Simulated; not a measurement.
# TaBi3: structure types compared, part 2 of 3

Which of 2 starting structures gives the lowest energy for TaBi3? Each is relaxed alike.

DFT PBE, scalar-relativistic, plane waves, PAW.

## Step 5: Variant: xc_grid 3, preconditioner kerker, mixing.algorithm broyden, mixing.beta 0.3

input.yaml reads:

```yaml
crystal:
  lattice:
    - [5.3724848563, 0.0, 0.0]
    - [-2.6862424281, 4.652708367, 0.0]
    - [0.0, 0.0, 5.5332592613]
  atoms:
    - { symbol: Ta, position: [0.0, 0.0, 0.0] }
    - { symbol: Bi, position: [0.0, 0.0, 0.5] }
    - { symbol: Bi, position: [0.3333333333, 0.6666666667, 0.0] }
    - { symbol: Bi, position: [0.6666666667, 0.3333333333, 0.0] }
basis:
  ecutwfc: 420
  xc_grid: 3
kpoints:
  mp_grid: { grid: [12, 12, 8] }
hamiltonian:
  xc: pbe
scf:
  occupations: { method: gaussian, width: 0.1 }
  mixing: { preconditioner: kerker, algorithm: broyden, beta: 0.3 }
output:
  forces: true
  eigenvalues: true
  stress: true
```

Started as:

```
$ dft run input.yaml --threads 1 --pin off --max-ram 2560MiB --backend cpu --events-out ev --progress --plain --runs-dir out
```

Log (excerpt; [...] marks lines left out):

```text
Warning: RAYON_NUM_THREADS=1 ignored (pool sized by the plan → 1); use --threads N
[...]
Pseudopotentials: kind: paw
Pseudopotential: Ta, paw, valence charge 13, recommended cutoff 420 eV (normal), Ta.paw
Pseudopotential: Bi, paw, valence charge 15, recommended cutoff 420 eV (normal), Bi.paw
Functional definition: PBE
[...]
Crystal: 4 atoms, lattice volume = 138.313 Å³
[...]
--- Forces (eV/Å), atoms counted from 1 ---
  atom   1  Ta    -0.00000000     0.00000000     0.00000000
  atom   2  Bi     0.00000000     0.00000000     0.00000000
  atom   3  Bi    -0.00000000    -0.00000000     0.00000000
  atom   4  Bi     0.00000000     0.00000000     0.00000000
[...]
--- Stress (GPa, compression-positive) ---
       -0.009162      -0.000000       0.000000
        0.000000      -0.009162       0.000000
        0.000000       0.000000      -0.007207
  P = ⅓ Tr σ = -0.0085 GPa (-0.085 kbar)
--- Band table (eV; the first three rows and the last of 95) ---
[...]
```

It took 23 s on 1 thread of Arm Neoverse V2, shared host; peak memory 0.61 GiB.

| run | ending | energy change | pressure (GPa) | gap (eV) | force (eV/Å) | cycles | time |
| --- | --- | --- | --- | --- | --- | --- | --- |
| step 4 | converged | 0 | 0.0 | 0.00 | 0.00 | - | 85 s |
| variant | converged | 0.0 meV/atom | 0.0 | 0.00 | 0.00 | 10 | 23 s |

Changing the numerical grids and mixing hardly moves the energy: 0.0 meV/atom.

## Step 6: Candidate B: BiF3 (D0_3) type (Fm-3m, No. 225)

Symmetry: Fm-3m, No. 225, cubic system. Conventional cell: a = 7.926 Å, b = 7.926 Å, c = 7.926 Å, α = 90.00°, β = 90.00°, γ = 90.00°. Ta (site symmetry m-3m) has 8 Bi at 3.43 Å as nearest neighbours. Bi (site symmetry m-3m) is surrounded by 8 Bi at 3.43 Å. Bi (site symmetry -43m) is surrounded by 4 Ta at 3.43 Å and 4 Bi at 3.43 Å.

```
Ta Bi
1.0
     0.00000    3.96305    3.96305
     3.96305    0.00000    3.96305
     3.96305    3.96305    0.00000
Ta Bi
1 3
Cartesian
  0.0000 0.0000 0.0000
  3.9630 3.9630 3.9630
  1.9815 1.9815 1.9815
  5.9446 5.9446 5.9446
```

## Step 7: Probe: one point at the start (candidate B)

input.yaml reads:

```yaml
crystal:
  lattice:
    - [0.0, 3.9630466315, 3.9630466315]
    - [3.9630466315, 0.0, 3.9630466315]
    - [3.9630466315, 3.9630466315, 0.0]
  atoms:
    - { symbol: Ta, position: [0.0, 0.0, 0.0] }
    - { symbol: Bi, position: [0.5, 0.5, 0.5] }
    - { symbol: Bi, position: [0.25, 0.25, 0.25] }
    - { symbol: Bi, position: [0.75, 0.75, 0.75] }
basis:
  ecutwfc: 420
kpoints:
  mp_grid: { grid: [4, 4, 4] }
hamiltonian:
  xc: pbe
scf:
  occupations: { method: gaussian, width: 0.1 }
  lower_state_search: "off"
output:
  forces: true
  stress: true
  eigenvalues: true
```

Started as:

```
$ dft run input.yaml --threads 1 --pin off --max-ram 2560MiB --backend cpu --events-out ev --progress --plain --runs-dir out
```

Log (excerpt; [...] marks lines left out):

```text
Warning: RAYON_NUM_THREADS=1 ignored (pool sized by the plan → 1); use --threads N
[...]
Pseudopotentials: kind: paw
Pseudopotential: Ta, paw, valence charge 13, recommended cutoff 420 eV (normal), Ta.paw
Pseudopotential: Bi, paw, valence charge 15, recommended cutoff 420 eV (normal), Bi.paw
Functional definition: PBE
[...]
Crystal: 4 atoms, lattice volume = 124.485 Å³
[...]
--- Forces (eV/Å), atoms counted from 1 ---
  atom   1  Ta    -0.00000000     0.00000000     0.00000000
  atom   2  Bi     0.00000000     0.00000000    -0.00000000
  atom   3  Bi    -0.00000000    -0.00000000     0.00000000
  atom   4  Bi    -0.00000000    -0.00000000     0.00000000
[...]
--- Stress (GPa, compression-positive) ---
       -8.254920       0.000000      -0.000000
       -0.000000      -8.254920       0.000000
       -0.000000       0.000000      -8.254920
  P = ⅓ Tr σ = -8.2549 GPa (-82.549 kbar)
--- Band table (eV; the first three rows and the last of 8) ---
[...]
```

It took 1.9 s on 1 thread of Arm Neoverse V2, shared host; peak memory 0.37 GiB.

The probe gives pressure -8.3 GPa, largest force 0.00 eV/Å, gap on this mesh none (metal). Stress or forces are large, so a loose relaxation on a coarse mesh comes first.

## Step 8: Coarse relaxation (candidate B)

input.yaml: that of step 7 with these lines changed.

```diff
@@ -23 +23,6 @@
   eigenvalues: true
+relax:
+  adjacent_minimum: "off"
+  f_tol: 0.04
+  max_steps: 70
+  cell: { stress_tol: 0.4 }
```

Started as:

```
$ dft run input.yaml --threads 1 --pin off --max-ram 2560MiB --backend cpu --events-out ev --progress --plain --runs-dir out
```

Log:

```text
Warning: RAYON_NUM_THREADS=1 ignored (pool sized by the plan → 1); use --threads N
Engine: dft, aarch64-unknown-linux-gnu
Pseudopotentials: kind: paw
Pseudopotential: Ta, paw, valence charge 13, recommended cutoff 420 eV (normal), Ta.paw
Pseudopotential: Bi, paw, valence charge 15, recommended cutoff 420 eV (normal), Bi.paw
Functional definition: PBE
  parameter kappa = 0.804
  parameter beta = 0.06672455060314922
  exchange = pbe_x(kappa = kappa, mu = beta*pi^2/3)
  correlation = pbe_c(beta = beta)
Crystal: 4 atoms, lattice volume = 124.485 Å³
Basis set: ecut = 420 eV, 2421 PW (Γ), exchange–correlation on 80×80×80 points (8 copies of the dense FFT grid, shifted against one another)
Bands: 35, of which v1, the nominal top of the filled ones, is band 29 counted from 1 (28 counted from 0)
Symmetry: 48 space group operations
Space group: Fm-3m (ITA 225), of the structure as read, at distance tolerance 5.0e-5 Å
k-points: 8 of 64
Non-local potential: Ta, projectors of the file, l = 0: 3, l = 1: 2, l = 2: 2, l = 3: 1
Non-local potential: Bi, projectors of the file, l = 0: 2, l = 1: 2, l = 2: 2, l = 3: 2
PAW form: soft (Blöchl's): semilocal exchange-correlation on the pseudo side does not see the compensation charge
PAW one-centre angular grid: Ta, 590 points (default); XC on 64 Gauss nodes
PAW one-centre angular grid: Bi, 590 points (default); XC on 64 Gauss nodes
Initial density: superposition of atomic densities (neutral atoms: chi_scale 0, normalization atom), corrected by the library's trained network
Initial wavefunctions: pseudopotential atomic-orbital guess
Functional: x = pbe(κ = 0.804, μ = 0.2195149727645171), c = pbe(β = 0.06672455060314922)
SCF iter   1: F=—  HF=-47118.449203 eV  |F-HF|=—  |Δ(HF+E_count)|=         —  Δρ=2.20e-3  dr2=2.14e-2  ethr=1.77e-3  ⟨swp⟩=5.9  Hψ=1168  notcnv=0
preconditioner: auto → Kerker (q_TF=auto, 2.402 Å⁻¹)  [metal: Δε(μ)=0.070 eV  Ē_g=16.972 eV  σ=0.100 eV  W_gap=0.35  n_scr=26 (ndim 8)  ℏωp=23.5 eV  f_vac=0.000  D(μ)=5.82/eV (n_scr^D=58)]
SCF iter   2: F=—  HF=-47118.448588 eV  |F-HF|=—  |Δ(HF+E_count)|=   6.15e-4  Δρ=1.28e-3  dr2=6.83e-3  ethr=3.69e-5  ⟨swp⟩=1.4  Hψ=352  notcnv=0
SCF iter   3: F=—  HF=-47118.447992 eV  |F-HF|=—  |Δ(HF+E_count)|=   5.96e-4  Δρ=2.48e-4  dr2=1.11e-4  ethr=1.18e-5  ⟨swp⟩=2.0  Hψ=312  notcnv=0
SCF iter   4: F=—  HF=-47118.447981 eV  |F-HF|=—  |Δ(HF+E_count)|=   1.11e-5  Δρ=4.87e-5  dr2=3.30e-6  ethr=1.92e-7  ⟨swp⟩=2.2  Hψ=398  notcnv=0
SCF iter   5: F=—  HF=-47118.447971 eV  |F-HF|=—  |Δ(HF+E_count)|=   1.03e-5  Δρ=1.24e-5  dr2=1.28e-7  ethr=5.69e-9  ⟨swp⟩=3.0  Hψ=531  notcnv=0
SCF iter   6: F=-47118.447971 eV  HF=-47118.447971 eV  |F-HF|=4.04e-9  |Δ(HF+E_count)|=   1.29e-7  Δρ=3.16e-6  dr2=1.72e-8  ethr=1.72e-10  ⟨swp⟩=7.1  Hψ=1217  notcnv=0
SCF 1 converged in 6 iterations: F = -47118.447971 eV  dr2 = 1.72e-8
relax step   1: F+E_penalty+E_count = -47118.44797081 eV  Δ(F+E_penalty+E_count) = +0.000e0 eV  max|allowed force component| = 2.891e-18 eV/Å  Δτ_max = 0.0000 Å  P = -8.255 GPa  Ω = 124.485 Å³  (6 SCF iters, dr2 threshold 1.00e-7 eV, accepted)
Crystal: 4 atoms, lattice volume = 107.152 Å³
Basis set: ecut = 420 eV, 2085 PW (Γ), exchange–correlation on 80×80×80 points (8 copies of the dense FFT grid, shifted against one another)
Initial density: handed on by an earlier stage of this run
Initial wavefunctions: those handed on with the density
iter 1 solved again at ethr=1.45e-3 eV; its pass at ethr=3.10e-3 eV (dr2=8.43e-1 eV) is discarded
SCF iter   1: F=—  HF=-47119.144721 eV  |F-HF|=—  |Δ(HF+E_count)|=         —  Δρ=1.48e-2  dr2=8.34e-1  ethr=1.45e-3  ⟨swp⟩=1.0  Hψ=1437  notcnv=0
preconditioner: auto → Resta (q_TF=auto, 2.463 Å⁻¹)  ε∞=3.2  [insulator: Δε(μ)=0.147 eV  Ē_g=17.261 eV  σ=0.100 eV  W_gap=0.66  n_scr=26 (ndim 8)  ℏωp=25.4 eV  f_vac=0.000  D(μ)=2.72/eV (n_scr^D=14)  ε∞_Penn≈3.2]
SCF iter   2: F=—  HF=-47119.057019 eV  |F-HF|=—  |Δ(HF+E_count)|=   8.77e-2  Δρ=6.41e-3  dr2=1.54e-1  ethr=1.44e-3  ⟨swp⟩=1.8  Hψ=295  notcnv=0
SCF iter   3: F=—  HF=-47119.034992 eV  |F-HF|=—  |Δ(HF+E_count)|=   2.20e-2  Δρ=1.04e-3  dr2=2.49e-3  ethr=2.66e-4  ⟨swp⟩=1.9  Hψ=330  notcnv=0
SCF iter   4: F=—  HF=-47119.035149 eV  |F-HF|=—  |Δ(HF+E_count)|=   1.57e-4  Δρ=2.90e-4  dr2=2.77e-4  ethr=4.29e-6  ⟨swp⟩=2.0  Hψ=371  notcnv=0  defer=1
SCF iter   5: F=—  HF=-47119.035101 eV  |F-HF|=—  |Δ(HF+E_count)|=   4.80e-5  Δρ=6.10e-5  dr2=1.24e-5  ethr=4.77e-7  ⟨swp⟩=2.0  Hψ=305  notcnv=0  defer=1
SCF iter   6: F=-47119.035100 eV  HF=-47119.035100 eV  |F-HF|=1.82e-7  |Δ(HF+E_count)|=   1.08e-6  Δρ=8.63e-6  dr2=2.19e-7  ethr=6.90e-10  ⟨swp⟩=7.9  Hψ=1380  notcnv=0
SCF 2 converged in 6 iterations: F = -47119.035100 eV  dr2 = 2.19e-7
relax step   2: F+E_penalty+E_count = -47119.03509975 eV  Δ(F+E_penalty+E_count) = -5.871e-1 eV  max|allowed force component| = 1.342e-16 eV/Å  Δτ_max = 0.0000 Å  P = -1.344 GPa  Ω = 107.152 Å³  energy of the carried Pulay correction = +3.703e-3 eV  (6 SCF iters, dr2 threshold 4.00e-7 eV, accepted)
Crystal: 4 atoms, lattice volume = 104.330 Å³
iter 1 solved again at ethr=3.75e-5 eV; its pass at ethr=3.10e-3 eV (dr2=2.18e-2 eV) is discarded
SCF iter   1: F=—  HF=-47119.045291 eV  |F-HF|=—  |Δ(HF+E_count)|=         —  Δρ=2.42e-3  dr2=2.16e-2  ethr=3.75e-5  ⟨swp⟩=1.0  Hψ=1503  notcnv=0
preconditioner: auto → Resta (q_TF=auto, 2.474 Å⁻¹)  ε∞=3.1  [insulator: Δε(μ)=0.195 eV  Ē_g=17.567 eV  σ=0.100 eV  W_gap=0.82  n_scr=26 (ndim 8)  ℏωp=25.7 eV  f_vac=0.000  D(μ)=1.93/eV (n_scr^D=14)  ε∞_Penn≈3.1]
SCF iter   2: F=—  HF=-47119.042553 eV  |F-HF|=—  |Δ(HF+E_count)|=   2.74e-3  Δρ=9.77e-4  dr2=3.52e-3  ethr=3.72e-5  ⟨swp⟩=2.0  Hψ=301  notcnv=0
SCF iter   3: F=—  HF=-47119.041987 eV  |F-HF|=—  |Δ(HF+E_count)|=   5.66e-4  Δρ=1.14e-4  dr2=1.35e-5  ethr=6.07e-6  ⟨swp⟩=2.0  Hψ=310  notcnv=0
SCF iter   4: F=—  HF=-47119.041972 eV  |F-HF|=—  |Δ(HF+E_count)|=   1.54e-5  Δρ=2.68e-5  dr2=9.52e-7  ethr=2.32e-8  ⟨swp⟩=2.9  Hψ=432  notcnv=0
iter 5 did not close the SCF: its close was put off for the readings that it lacked (scf_convergence_deferred on its scf_iter line)
SCF iter   5: F=-47119.041972 eV  HF=-47119.041972 eV  |F-HF|=1.22e-8  |Δ(HF+E_count)|=   6.71e-8  Δρ=4.64e-6  dr2=3.09e-8  ethr=1.64e-9  ⟨swp⟩=2.6  Hψ=431  notcnv=0
SCF iter   6: F=-47119.041972 eV  HF=-47119.041972 eV  |F-HF|=1.38e-10  |Δ(HF+E_count)|=  2.55e-10  Δρ=8.34e-7  dr2=6.26e-10  ethr=5.32e-11  ⟨swp⟩=2.2  Hψ=925  notcnv=0
SCF 3 converged in 6 iterations: F = -47119.041972 eV  dr2 = 6.26e-10
relax step   3: F+E_penalty+E_count = -47119.04197183 eV  Δ(F+E_penalty+E_count) = -6.872e-3 eV  max|allowed force component| = 9.714e-17 eV/Å  Δτ_max = 0.0000 Å  P = +0.694 GPa  Ω = 104.330 Å³  energy of the carried Pulay correction = +4.359e-3 eV  (6 SCF iters, dr2 threshold 4.00e-7 eV, accepted)
Crystal: 4 atoms, lattice volume = 105.245 Å³
iter 1 solved again at ethr=4.13e-6 eV; its pass at ethr=3.10e-3 eV (dr2=2.39e-3 eV) is discarded
SCF iter   1: F=—  HF=-47119.044171 eV  |F-HF|=—  |Δ(HF+E_count)|=         —  Δρ=8.15e-4  dr2=2.49e-3  ethr=4.13e-6  ⟨swp⟩=2.0  Hψ=1422  notcnv=0
preconditioner: auto → Resta (q_TF=auto, 2.470 Å⁻¹)  ε∞=3.1  [insulator: Δε(μ)=0.170 eV  Ē_g=17.587 eV  σ=0.100 eV  W_gap=0.77  n_scr=26 (ndim 8)  ℏωp=25.6 eV  f_vac=0.000  D(μ)=2.62/eV (n_scr^D=14)  ε∞_Penn≈3.1]
SCF iter   2: F=—  HF=-47119.043858 eV  |F-HF|=—  |Δ(HF+E_count)|=   3.13e-4  Δρ=3.28e-4  dr2=4.01e-4  ethr=4.13e-6  ⟨swp⟩=2.0  Hψ=300  notcnv=0
SCF iter   3: F=—  HF=-47119.043793 eV  |F-HF|=—  |Δ(HF+E_count)|=   6.45e-5  Δρ=4.29e-5  dr2=2.34e-6  ethr=6.91e-7  ⟨swp⟩=2.0  Hψ=306  notcnv=0
SCF iter   4: F=—  HF=-47119.043713 eV  |F-HF|=—  |Δ(HF+E_count)|=   8.04e-5  Δρ=1.23e-5  dr2=1.17e-7  ethr=4.03e-9  ⟨swp⟩=3.4  Hψ=508  notcnv=0
iter 5 did not close the SCF: its close was put off for the readings that it lacked (scf_convergence_deferred on its scf_iter line)
SCF iter   5: F=-47119.043713 eV  HF=-47119.043713 eV  |F-HF|=1.22e-8  |Δ(HF+E_count)|=   3.53e-8  Δρ=2.96e-6  dr2=1.77e-8  ethr=2.02e-10  ⟨swp⟩=2.0  Hψ=358  notcnv=0
SCF iter   6: F=-47119.043713 eV  HF=-47119.043713 eV  |F-HF|=1.67e-10  |Δ(HF+E_count)|=   2.42e-9  Δρ=3.82e-7  dr2=2.38e-10  ethr=3.05e-11  ⟨swp⟩=2.0  Hψ=868  notcnv=0
SCF 4 converged in 6 iterations: F = -47119.043713 eV  dr2 = 2.38e-10
relax step   4: F+E_penalty+E_count = -47119.04371311 eV  Δ(F+E_penalty+E_count) = -1.741e-3 eV  max|allowed force component| = 1.769e-16 eV/Å  Δτ_max = 0.0000 Å  P = -0.003 GPa  Ω = 105.245 Å³  energy of the carried Pulay correction = +4.144e-3 eV  (6 SCF iters, dr2 threshold 4.00e-7 eV, accepted)
Basis set: ecut = 420 eV, 2085 PW (Γ), exchange–correlation on 72×72×72 points (8 copies of the dense FFT grid, shifted against one another)
Initial wavefunctions: pseudopotential atomic-orbital guess (no wavefunctions were taken with the density)
iter 1 solved again at ethr=2.11e-8 eV; its pass at ethr=3.10e-3 eV (dr2=1.22e-5 eV) is discarded
SCF iter   1: F=—  HF=-47119.040009 eV  |F-HF|=—  |Δ(HF+E_count)|=         —  Δρ=2.16e-4  dr2=8.85e-6  ethr=2.11e-8  ⟨swp⟩=4.0  Hψ=2046  notcnv=0
preconditioner: auto → Resta (q_TF=auto, 2.470 Å⁻¹)  ε∞=3.1  [insulator: Δε(μ)=0.180 eV  Ē_g=17.573 eV  σ=0.100 eV  W_gap=0.80  n_scr=26 (ndim 8)  ℏωp=25.6 eV  f_vac=0.000  D(μ)=2.45/eV (n_scr^D=14)  ε∞_Penn≈3.1]
SCF iter   2: F=—  HF=-47119.039983 eV  |F-HF|=—  |Δ(HF+E_count)|=   2.64e-5  Δρ=1.09e-4  dr2=1.98e-6  ethr=1.53e-8  ⟨swp⟩=2.0  Hψ=466  notcnv=0
SCF iter   3: F=—  HF=-47119.040028 eV  |F-HF|=—  |Δ(HF+E_count)|=   4.48e-5  Δρ=1.31e-5  dr2=3.75e-8  ethr=3.42e-9  ⟨swp⟩=3.0  Hψ=539  notcnv=0
iter 4 did not close the SCF: its close was put off for the readings that it lacked (scf_convergence_deferred on its scf_iter line)
SCF iter   4: F=-47119.040028 eV  HF=-47119.040028 eV  |F-HF|=2.33e-10  |Δ(HF+E_count)|=   4.72e-8  Δρ=1.15e-6  dr2=5.65e-10  ethr=6.46e-11  ⟨swp⟩=2.0  Hψ=360  notcnv=0
iter 5 did not close the SCF: its close was put off for the readings that it lacked (scf_convergence_deferred on its scf_iter line)
SCF iter   5: F=-47119.040028 eV  HF=-47119.040028 eV  |F-HF|=2.18e-11  |Δ(HF+E_count)|=  3.78e-10  Δρ=1.77e-7  dr2=2.20e-11  ethr=1.00e-12  ⟨swp⟩=2.4  Hψ=434  notcnv=0
SCF iter   6: F=-47119.040028 eV  HF=-47119.040028 eV  |F-HF|=2.18e-11  |Δ(HF+E_count)|=  7.28e-12  Δρ=2.14e-8  dr2=4.74e-13  ethr=1.00e-12  ⟨swp⟩=2.0  Hψ=666  notcnv=0
SCF 5 converged in 6 iterations: F = -47119.040028 eV  dr2 = 4.74e-13
relax step   5: F+E_penalty+E_count = -47119.04002770 eV  Δ(F+E_penalty+E_count) = +3.685e-3 eV  max|allowed force component| = 1.833e-16 eV/Å  Δτ_max = 0.0000 Å  P = -0.017 GPa  Ω = 105.245 Å³  stress off target by 1.72e-2 GPa  SCF on the basis re-selected at this cell (its energy is not comparable with the rows above)  (6 SCF iters)
basis re-selected at this cell: Δ(F+E_penalty+E_count) = +3.685e-3 eV, ΔP = -0.014 GPa vs the last step (what re-selecting the basis moved, of the pressure what is left beyond the Pulay correction that the steps carried, after the strain that the cell walked since its last selection, with what the two solves' SCF thresholds leave and, on support functions, any second-order correction that the steps lacked; it is no measure of the basis error at this ecutwfc). The dense FFT grid was sized anew with the basis: this SCF ran on 36×36×36 points, the steps before it on 40×40×40, so part of this shift can come from that change (see relax.cell in the input reference). This SCF's stress stands 1.72e-2 GPa from its target on what of the cell is left free (relax.cell.stress_tol is 4.00e-1 GPa) and its largest allowed force component is 1.83e-16 eV/Å (relax.f_tol is 4.00e-2 eV/Å): within both
SCF converged after 6 iterations
Free energy (F): -47119.040028 eV
Harris-Foulkes:  -47119.040028 eV  (|F-HF|=2.18e-11)
Internal energy: -47119.027765 eV  (E = F + TS)
E sigma→0 (E₀):  -47119.033896 eV
Entropy (-TS):   -0.012263 eV (-3.066 meV/atom)
Fermi energy:    14.023372 eV
--- Per-component energies (eV) ---
  E_band       = -319.527228
  E_kinetic    = 1272.052625
  E_local      = -4595.065822  (includes V_loc(G=0)·N_el)
  E_nonlocal   = 1694.870760
  E_hartree    = 1457.853233
  E_xc         = -670.825906
  E_vxc        = -635.214962  (∫ρ·V_xc dr)
  E_paw        = -40386.931714  (= ΣΔE_a)
  E_vpaw       = -971.875129  (= ΣTr[D̂ρ^β])
  E_aug_tail   = -0.001140  (compensation charges beyond the density's cutoff)
  E_ewald      = -5890.979802
  E_smearing   = -0.012263  (= −TS)
  E_closure    = -0.000000  (closes the sum)
  Σ components = -47119.040028   (vs F -47119.040028, Δ=0.00e0)
--- Forces (eV/Å), atoms counted from 1 ---
  atom   1  Ta    -0.00000000     0.00000000     0.00000000
  atom   2  Bi     0.00000000    -0.00000000    -0.00000000
  atom   3  Bi    -0.00000000    -0.00000000    -0.00000000
  atom   4  Bi     0.00000000     0.00000000     0.00000000
  max |Σ_I F_I| component: 6.94e-18 eV/Å
--- Stress (GPa, compression-positive) ---
       -0.017179      -0.000000      -0.000000
       -0.000000      -0.017179      -0.000000
       -0.000000      -0.000000      -0.017179
  P = ⅓ Tr σ = -0.0172 GPa (-0.172 kbar)
--- Band table (eV; the first three rows and the last of 8) ---
  k-point 0: bands = ["-54.4582", "-20.9042", "-20.9042", "-20.9042", "-9.2554", "-9.2554", "-9.2554", "-9.2187", "-9.2187", "-8.7156", "-8.7156", "-8.7120", "-8.7120", "-8.7120", "-8.6423", "-8.6423", "-8.6423", "-8.6124", "-8.6124", "0.1870", "4.5178", "5.5562", "10.4825", "10.4825", "10.4825", "11.7088", "11.7088", "11.7088", "13.7583", "13.7583", "14.7923", "14.7923", "14.7923", "15.4033", "17.1622"]
  k-point 1: bands = ["-54.4582", "-20.9047", "-20.9043", "-20.9043", "-9.2598", "-9.2598", "-9.2541", "-9.2134", "-9.2134", "-8.7069", "-8.7069", "-8.6993", "-8.6993", "-8.6969", "-8.6633", "-8.6477", "-8.6477", "-8.6276", "-8.6276", "0.6592", "3.8953", "4.9276", "10.1517", "10.1517", "10.4806", "11.7944", "11.7944", "12.5210", "14.1104", "14.1104", "14.3626", "14.8769", "14.8769", "16.6360", "17.5860"]
  k-point 2: bands = ["-54.4582", "-20.9052", "-20.9043", "-20.9043", "-9.2643", "-9.2643", "-9.2515", "-9.2080", "-9.2080", "-8.6911", "-8.6911", "-8.6897", "-8.6779", "-8.6730", "-8.6730", "-8.6681", "-8.6681", "-8.6485", "-8.6485", "1.6075", "2.6308", "4.5958", "9.8593", "9.8593", "10.1505", "12.1351", "12.1351", "13.4681", "13.4681", "14.2425", "15.0857", "15.8844", "15.8844", "16.0854", "18.8870"]
  k-point 7: bands = ["-54.4582", "-20.9048", "-20.9048", "-20.9044", "-9.2682", "-9.2575", "-9.2575", "-9.2087", "-9.2038", "-8.7066", "-8.7041", "-8.7041", "-8.6985", "-8.6756", "-8.6645", "-8.6645", "-8.6397", "-8.6397", "-8.6337", "2.5305", "2.9681", "2.9681", "8.0208", "10.7985", "10.7985", "11.8780", "12.9463", "13.3153", "14.5287", "14.7574", "14.7574", "15.7980", "15.8463", "17.5005", "17.5005"]
--- Relaxed structure (4 steps of the walk, 4 accepted, 1 SCFs on fresh bases) ---
  F+E_penalty+E_count = -47119.04002770 eV   max|allowed force component| = 1.833e-16 eV/Å   (the final SCF, on the basis selected at the relaxed cell)
  cell:  # Å, volume = 105.2453 Å³
    - [-6.878752237367527e-34, 3.7473498732026047, 3.7473498732026047]
    - [3.7473498732026047, -3.184607521263896e-33, 3.7473498732026047]
    - [3.7473498732026047, 3.7473498732026047, -1.3757504488818087e-33]
  atoms:
    - { symbol: Ta, position: [-1.6600631928081632e-34, 3.6026858896477155e-34, 2.4162805899411516e-34] }
    - { symbol: Bi, position: [0.49999999999999994, 0.49999999999999994, 0.49999999999999994] }
    - { symbol: Bi, position: [0.24999999999999997, 0.24999999999999997, 0.24999999999999997] }
    - { symbol: Bi, position: [0.75, 0.75, 0.75] }
```

Run time: 9.7 s. Hardware: 1 thread of Arm Neoverse V2, shared host; peak memory 0.38 GiB.

Step by step:

| step | energy from step 1 (eV/cell) | largest force component (eV/Å) | pressure (GPa) | volume (Å³) |
| --- | --- | --- | --- | --- |
| 1 | 0.0000 | 0.0000 | -8.25 | 124.49 |
| 2 | -0.5871 | 0.0000 | -1.34 | 107.15 |
| 3 | -0.5940 | 0.0000 | 0.69 | 104.33 |
| 4 | -0.5957 | 0.0000 | 0.00 | 105.25 |
| 5 | -0.5921 | 0.0000 | -0.02 | 105.25 |

Step 1 is the start. Step 5 repeats the geometry before it on a plane-wave basis chosen anew for that cell, so its energy need not be comparable with the rows above.

Lengths and angles in the start's conventional setting:

|  | before | after | change |
| --- | --- | --- | --- |
| a (Å) | 7.926 | 7.495 | -5.4 % |
| b (Å) | 7.926 | 7.495 | -5.4 % |
| c (Å) | 7.926 | 7.495 | -5.4 % |
| volume (Å³/atom) | 31.12 | 26.31 | -15.5 % |
| shortest distance (Å) | 3.432 | 3.245 | -5.4 % |
| space group (0.01 Å) | Fm-3m | Fm-3m | same |

The run keeps the 48 symmetry operations of the start, so it could not have lowered the symmetry.

[end of part 2 of 3]
